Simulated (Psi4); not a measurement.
**HF/def2-QZVP (density fitting, core potential, sweep point 5) run of CH2InN (SMILES N#[C][InH2])**

Aim: the energy change on altering one bond length of CH2InN at HF/def2-QZVP (density fitting, core potential, sweep point 5), from 2 runs. The job is set up through a Python script.

Program for the calculation: Psi4 1.11.

### Step 1. The structure to begin with

The species is CH2InN (5 atoms), meant as a singlet with charge 0. SMILES: `N#[C][InH2]`. Geometry: relaxed at PBE0-D4/def2-TZVP.

Bond lengths: N1–C2 1.154 Å, C2–In3 2.136 Å, In3–H4 1.704 Å, In3–H5 1.704 Å. Angles: N1–C2–In3 180.0°, C2–In3–H4 114.3°, C2–In3–H5 114.4°, H4–In3–H5 131.3°.

### Step 2. The energy at HF/def2-QZVP (density fitting, core potential, sweep point 5)

Contents of job.py:

```python
import psi4

psi4.set_memory(1600000000)
psi4.set_num_threads(1)
psi4.core.set_output_file('ch2inn.out', False)

molecule = psi4.geometry("""
0 1
N      0.27382132    -3.61410121     3.00844399
C      0.15533549    -1.94906352     1.60418851
In    -0.06349480     1.13251287    -0.99399594
H     -1.93281188     0.57825619    -3.55627559
H      1.66163618     3.71350081    -0.14059562
units au
symmetry c1
""")

psi4.set_options({
    'basis': 'def2-QZVP',
    'puream': True,
    'scf_type': 'df',
})

e = psi4.energy('hf', molecule=molecule)
print(f'hf energy: {e:.10f} Eh')
for k, v in sorted(psi4.core.scalar_variables().items()):
    print(f'{k:45s} {v:18.10f}')
```

On the command line:

```sh
$ python job.py
```

ch2inn.out:

```text
[...]
    !!!  WARNING: ECP capability is in beta. Please check occupations closely.  !!!
[...]
  Running in c1 symmetry.
[...]
  Nuclear repulsion =   91.016401324794174
[...]
  Multiplicity = 1
[...]
  Nalpha       = 18
  Nbeta        = 18
[...]
    Number of basis functions: 256
[...]
   @DF-RHF iter   1:  -282.64050439442383   -1.82476e+00   1.62593e-03 DIIS/ADIIS
[...]
   @DF-RHF iter   8:  -282.70737561912318   -4.22000e-07   7.37000e-07 DIIS
[...]
    Orbital Energies [Eh]
    ---------------------
    Doubly Occupied:
       1A    -15.560736     2A    -11.236217     3A     -5.424147
       4A     -3.685369     5A     -3.677467     6A     -3.675570
       7A     -1.200079     8A     -1.074915     9A     -1.067829
      10A     -1.066639    11A     -1.064738    12A     -1.061731
      13A     -0.666181    14A     -0.561115    15A     -0.483754
      16A     -0.473451    17A     -0.461093    18A     -0.438572
[...]
  @DF-RHF Final Energy:  -282.70737561912318
   => Energetics <=
    Nuclear Repulsion Energy =             91.0164013247941739
    One-Electron Energy =                -641.6883260236925253
    Two-Electron Energy =                 267.9645490797751677
    Total Energy =                       -282.7073756191231837
[...]
 Multipole Moments:
 ------------------------------------------------------------------------------------
     Multipole            Electronic (a.u.)      Nuclear  (a.u.)        Total (a.u.)
 ------------------------------------------------------------------------------------
 L = 1.  Multiply by 2.5417464519 to convert [e a0] to [Debye]
 Dipole X            :         -1.8155106            1.7154038           -0.1001068
 Dipole Y            :         25.5571306          -24.1470439            1.4100867
 Dipole Z            :        -21.5495354           20.3605645           -1.1889709
 Magnitude           :                                                    1.8471648
[...]
```

Standard output:

```text
hf energy: -282.7073756191 Eh
CURRENT ENERGY                                   -282.7073756191
CURRENT REFERENCE ENERGY                         -282.7073756191
DD SOLVATION ENERGY                                 0.0000000000
HF KINETIC ENERGY                                 166.8563243649
HF POTENTIAL ENERGY                              -449.5636999841
HF TOTAL ENERGY                                  -282.7073756191
HF VIRIAL RATIO                                     2.6943162130
NUCLEAR REPULSION ENERGY                           91.0164013248
ONE-ELECTRON ENERGY                              -641.6883260237
PCM POLARIZATION ENERGY                             0.0000000000
PE ENERGY                                           0.0000000000
SCF ITERATION ENERGY                             -282.7073756191
SCF ITERATIONS                                      8.0000000000
SCF TOTAL ENERGY                                 -282.7073756191
TWO-ELECTRON ENERGY                               267.9645490798
```

Wall time 5.1 s (1 thread of Intel Xeon Platinum 8488C (Sapphire Rapids), shared host); peak memory 0.46 GiB.

### Step 3. The distorted shape at the same level

Contents of job.py:

```python
import psi4

psi4.set_memory('1600 MB')
psi4.set_num_threads(1)
psi4.core.set_output_file('run.log', False)

m = psi4.geometry("""
0 1
N      0.64770174    -3.50324421     3.52092260
C      0.52921591    -1.83820652     2.11666711
In     0.31038563     1.24336987    -0.48151733
H     -1.93281188     0.57825619    -3.55627559
H      2.03551661     3.82435781     0.37188298
units au
symmetry c1
""")

options = {'reference': 'rhf', 'puream': True, 'scf_type': 'df'}
psi4.set_options(options)

E, wfn = psi4.energy('hf/def2-QZVP', return_wfn=True)
print('E =', round(E, 9))
```

On the command line:

```sh
$ python job.py
```

run.log:

```text
[...]
    !!!  WARNING: ECP capability is in beta. Please check occupations closely.  !!!
[...]
  Running in c1 symmetry.
[...]
  Nuclear repulsion =   89.788354773575321
[...]
  Multiplicity = 1
[...]
  Nalpha       = 18
  Nbeta        = 18
[...]
    Number of basis functions: 256
[...]
   @DF-RHF iter   1:  -282.62426176811880   -1.82598e+00   1.58819e-03 DIIS/ADIIS
[...]
   @DF-RHF iter   8:  -282.68860664339593   -3.52050e-07   7.04922e-07 DIIS
[...]
    Orbital Energies [Eh]
    ---------------------
    Doubly Occupied:
       1A    -15.566412     2A    -11.242264     3A     -5.434267
       4A     -3.695925     5A     -3.687932     6A     -3.685725
       7A     -1.205184     8A     -1.084507     9A     -1.077923
      10A     -1.075621    11A     -1.074939    12A     -1.068635
      13A     -0.666992    14A     -0.559030    15A     -0.485295
      16A     -0.469189    17A     -0.466072    18A     -0.417528
[...]
  @DF-RHF Final Energy:  -282.68860664339593
   => Energetics <=
    Nuclear Repulsion Energy =             89.7883547735753211
    One-Electron Energy =                -639.0270284171608637
    Two-Electron Energy =                 266.5500670001896424
    Total Energy =                       -282.6886066433959286
[...]
 Multipole Moments:
 ------------------------------------------------------------------------------------
     Multipole            Electronic (a.u.)      Nuclear  (a.u.)        Total (a.u.)
 ------------------------------------------------------------------------------------
 L = 1.  Multiply by 2.5417464519 to convert [e a0] to [Debye]
 Dipole X            :         -1.3727685            1.4364350            0.0636664
 Dipole Y            :         25.6635043          -24.2297592            1.4337451
 Dipole Z            :        -20.9244632           19.9781814           -0.9462819
 Magnitude           :                                                    1.7190485
[...]
```

On the terminal:

```text
E = -282.688606643
```

Wall time 4.8 s (1 thread of Intel Xeon Platinum 8488C (Sapphire Rapids), shared host); peak memory 0.46 GiB.

### Step 4. What came out

Level: HF/def2-QZVP (density fitting, core potential, sweep point 5).

```
                                                          quantity          value
                                         first shape: total energy  -282.70738 Eh
                                        first shape: dipole moment         4.70 D
                                          first shape: HOMO energy      -11.93 eV
                                          first shape: LUMO energy       -0.13 eV
                                        first shape: HOMO–LUMO gap       11.81 eV
                                     distorted shape: total energy  -282.68861 Eh
                                    distorted shape: dipole moment         4.37 D
                                      distorted shape: HOMO energy      -11.36 eV
                                      distorted shape: LUMO energy       -0.19 eV
                                    distorted shape: HOMO–LUMO gap       11.17 eV
energy change with the In3–H4 bond stretched from 1.704 to 2.045 Å       0.511 eV
```

What this shows: With the In3–H4 bond stretched from 1.704 to 2.045 Å the energy rises by 0.51 eV (11.8 kcal/mol). The first shape isn't relaxed at this level, so the change isn't measured from a minimum.
